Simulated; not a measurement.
# Fr⁴⁺ in [Xe] 4f14 5d8 6s2 6p5: an all-electron calculation

Aim: the levels, the sizes of the orbitals and the parts of the energy of the francium ion Fr4+.

Method: scalar-relativistic Kohn-Sham, exchange-only LDA, spin-polarised, spherical densities, finite nucleus; open shells are filled with parallel spins first. Code: a radial shooting solver on a logarithmic mesh, Libxc functionals.

### Step 1. The atom as given

```
element            : francium (Z = 87)
charge             : +4
electrons          : 83
configuration      : [Xe] 4f14 5d8 6s2 6p5
nuclear rms radius : 5.6951 fm
```

Outer shells as boxes (Hund's rule):

Fr⁴⁺
```
[Xe] core
4f [↑↓][↑↓][↑↓][↑↓][↑↓][↑↓][↑↓]
5d [↑↓][↑↓][↑↓][↑ ][↑ ]
6s [↑↓]
6p [↑↓][↑↓][↑ ]
```

In the logs a row gives level, spin channel, occupation and eigenvalue; Etot, Ekin, Encl (electron-nucleus), Eh (Hartree) and Exc are energies, all in hartree; err is the last residual, it the number of iterations.

### Step 2. Self-consistent calculation

Settings of this run:

```text
Z 87
configuration [Xe] 4f14 5d8 6s2 6p5
relativity scalar-relativistic
functional lda,
spin polarised
nucleus finite rms 5.6951 fm
c 137.035999084
```

Launch:

```sh
$ python run_ks.py task.json out
```

All runs below come from this command, one after another.

Log:

```text
1s      1   1.0000       -3722.19743692
2s      1   1.0000        -682.73637298
2p      1   3.0000        -577.98007745
3s      1   1.0000        -169.92615416
3p      1   3.0000        -140.38864744
3d      1   5.0000        -112.42351994
4s      1   1.0000         -42.59648225
4p      1   3.0000         -32.91914964
4d      1   5.0000         -22.40959275
4f      1   7.0000         -10.99163377
5s      1   1.0000         -10.10758165
5p      1   3.0000          -7.20460691
5d      1   5.0000          -3.97347912
6s      1   1.0000          -2.59823062
6p      1   3.0000          -1.85490480
1s      2   1.0000       -3722.19537186
2s      2   1.0000        -682.72354900
2p      2   3.0000        -577.96850574
3s      2   1.0000        -169.91841781
3p      2   3.0000        -140.38046715
3d      2   5.0000        -112.41281548
4s      2   1.0000         -42.58218824
4p      2   3.0000         -32.90455290
4d      2   5.0000         -22.39268710
4f      2   7.0000         -10.97257238
5s      2   1.0000         -10.03978359
5p      2   3.0000          -7.12859228
5d      2   3.0000          -3.89361057
6s      2   1.0000          -2.53868771
6p      2   2.0000          -1.80525296
Etot -24219.36611855813
Ekin 27860.31507115771
Encl -60676.16520296521
Eh 9000.63213859493
Exc -404.1481253455597
err 1.3880909208961008e-08
it 14
```

It took 0.35 s on 1 thread of Arm Neoverse N1, shared host; peak memory 0.24 GiB.

Residual by iteration: 2.5e+01, 1.2e+01, 9.4e-01, 7.2e-01, 3.9e-02, 7.6e-03, 1.4e-03, 9.0e-04, 2.8e-05, 1.4e-05, 2.9e-06, 2.2e-07, 1.4e-08, 1.4e-08.

### Step 3. Orbitals and density

From the orbitals of this run (lengths in bohr):

| level | occupation | energy (eV) | <r> | outermost maximum (interpolated) | 90 % within | nodes |
| --- | --- | --- | --- | --- | --- | --- |
| 1s up | 1 | -101286 | 0.01481 | 0.00896 | 0.0273 | 0 |
| 1s down | 1 | -101286 | 0.01481 | 0.00896 | 0.0273 | 0 |
| 2s up | 1 | -18578.2 | 0.06226 | 0.0526 | 0.0970 | 1 |
| 2s down | 1 | -18577.9 | 0.06226 | 0.0526 | 0.0970 | 1 |
| 2p up | 3 | -15727.6 | 0.05720 | 0.0443 | 0.0935 | 0 |
| 2p down | 3 | -15727.3 | 0.05720 | 0.0443 | 0.0935 | 0 |
| 3s up | 1 | -4623.9 | 0.1606 | 0.148 | 0.236 | 2 |
| 3s down | 1 | -4623.7 | 0.1606 | 0.148 | 0.236 | 2 |
| 3p up | 3 | -3820.2 | 0.1636 | 0.150 | 0.245 | 1 |
| 3p down | 3 | -3819.9 | 0.1636 | 0.150 | 0.245 | 1 |
| 3d up | 5 | -3059.2 | 0.1484 | 0.122 | 0.230 | 0 |
| 3d down | 5 | -3058.9 | 0.1484 | 0.122 | 0.230 | 0 |
| 4s up | 1 | -1159.1 | 0.3504 | 0.332 | 0.502 | 3 |
| 4s down | 1 | -1158.7 | 0.3504 | 0.332 | 0.502 | 3 |
| 4p up | 3 | -895.78 | 0.3753 | 0.352 | 0.543 | 2 |
| 4p down | 3 | -895.38 | 0.3752 | 0.352 | 0.543 | 2 |
| 4d up | 5 | -609.80 | 0.3915 | 0.356 | 0.581 | 1 |
| 4d down | 5 | -609.34 | 0.3913 | 0.356 | 0.580 | 1 |
| 4f up | 7 | -299.10 | 0.3968 | 0.314 | 0.621 | 0 |
| 4f down | 7 | -298.58 | 0.3963 | 0.314 | 0.620 | 0 |
| 5s up | 1 | -275.04 | 0.7456 | 0.702 | 1.05 | 4 |
| 5s down | 1 | -273.20 | 0.7446 | 0.701 | 1.05 | 4 |
| 5p up | 3 | -196.05 | 0.8383 | 0.779 | 1.20 | 3 |
| 5p down | 3 | -193.98 | 0.8375 | 0.778 | 1.19 | 3 |
| 5d up | 5 | -108.12 | 1.001 | 0.896 | 1.46 | 2 |
| 5d down | 3 | -105.95 | 1.002 | 0.895 | 1.46 | 2 |
| 6s up | 1 | -70.701 | 1.622 | 1.51 | 2.29 | 5 |
| 6s down | 1 | -69.081 | 1.629 | 1.51 | 2.30 | 5 |
| 6p up | 3 | -50.475 | 1.924 | 1.77 | 2.73 | 4 |
| 6p down | 2 | -49.123 | 1.940 | 1.78 | 2.76 | 4 |

The radial density on a logarithmic grid:

| r (bohr) | 4πr²ρ (e/bohr) |
| --- | --- |
| 0.000773 | 11.53 |
| 0.00120 | 21.16 |
| 0.00186 | 37.21 |
| 0.00290 | 61.24 |
| 0.00450 | 91.18 |
| 0.00698 | 116.9 |
| 0.0109 | 122.4 |
| 0.0170 | 110.2 |
| 0.0263 | 123.4 |
| 0.0409 | 165.0 |
| 0.0635 | 146.7 |
| 0.0986 | 142.2 |
| 0.153 | 145.5 |
| 0.240 | 94.79 |
| 0.372 | 101.6 |
| 0.578 | 40.22 |
| 0.897 | 24.32 |
| 1.39 | 9.315 |
| 2.16 | 3.853 |
| 3.36 | 0.3128 |

Electron localisation function: r (bohr), ELF and a bar.

```
 0.000575  1.00 ##############################
 0.000893  1.00 ##############################
  0.00139  1.00 ##############################
  0.00215  1.00 ##############################
  0.00337  1.00 ##############################
  0.00523  0.99 ##############################
  0.00813  0.96 #############################
   0.0126  0.74 ######################
   0.0196  0.35 ##########
   0.0304  0.54 ################
   0.0472  0.74 ######################
   0.0739  0.38 ###########
    0.115  0.62 ###################
    0.178  0.50 ###############
    0.277  0.53 ################
    0.430  0.61 ##################
    0.667  0.43 #############
     1.04  0.50 ###############
     1.62  0.52 ################
     2.52  0.69 #####################
     3.91  0.05 #
```

Radial Coulomb (F) and exchange (G) integrals, eV:

| integral | shells | value |
| --- | --- | --- |
| F0 | 6p, 6p | 12.706 |
| F2 | 6p, 6p | 6.998 |
| F0 | 6p, 6s | 13.685 |
| G1 | 6p, 6s | 8.716 |
| F0 | 6p, 5d | 15.335 |
| F2 | 6p, 5d | 5.369 |
| G1 | 6p, 5d | 1.724 |
| G3 | 6p, 5d | 1.628 |
| F0 | 6s, 6s | 15.071 |
| F0 | 6s, 5d | 17.625 |

X-ray form factor f at sin θ/λ (1/Å): 0.05: 82.13, 0.15: 76.27, 0.25: 68.34, 0.4: 58.00, 0.6: 47.40, 1: 32.81, 1.5: 22.05.

### Step 4. Summary of results

```
                        quantity                     value
                    total energy       -24219.3661 hartree
exchange-correlation share of it                    1.67 %
                            −T/E                    1.1503
          highest occupied level       6p down, -49.123 eV
    most extended occupied level  6p down, <r> = 1.94 bohr
 radius at density 0.001 e/bohr³                 3.61 bohr
    maxima of the radial density                         4
```

What this shows: The radial density shows 4 maxima for 6 occupied principal shells; where shells overlap, one shows as a shoulder or not at all. −T/E is 1.150: with relativity the kinetic term as defined here no longer equals −E. This is not the tabulated ground configuration, so its levels and sizes aren't those of the ground state, and no measured value stands beside it.
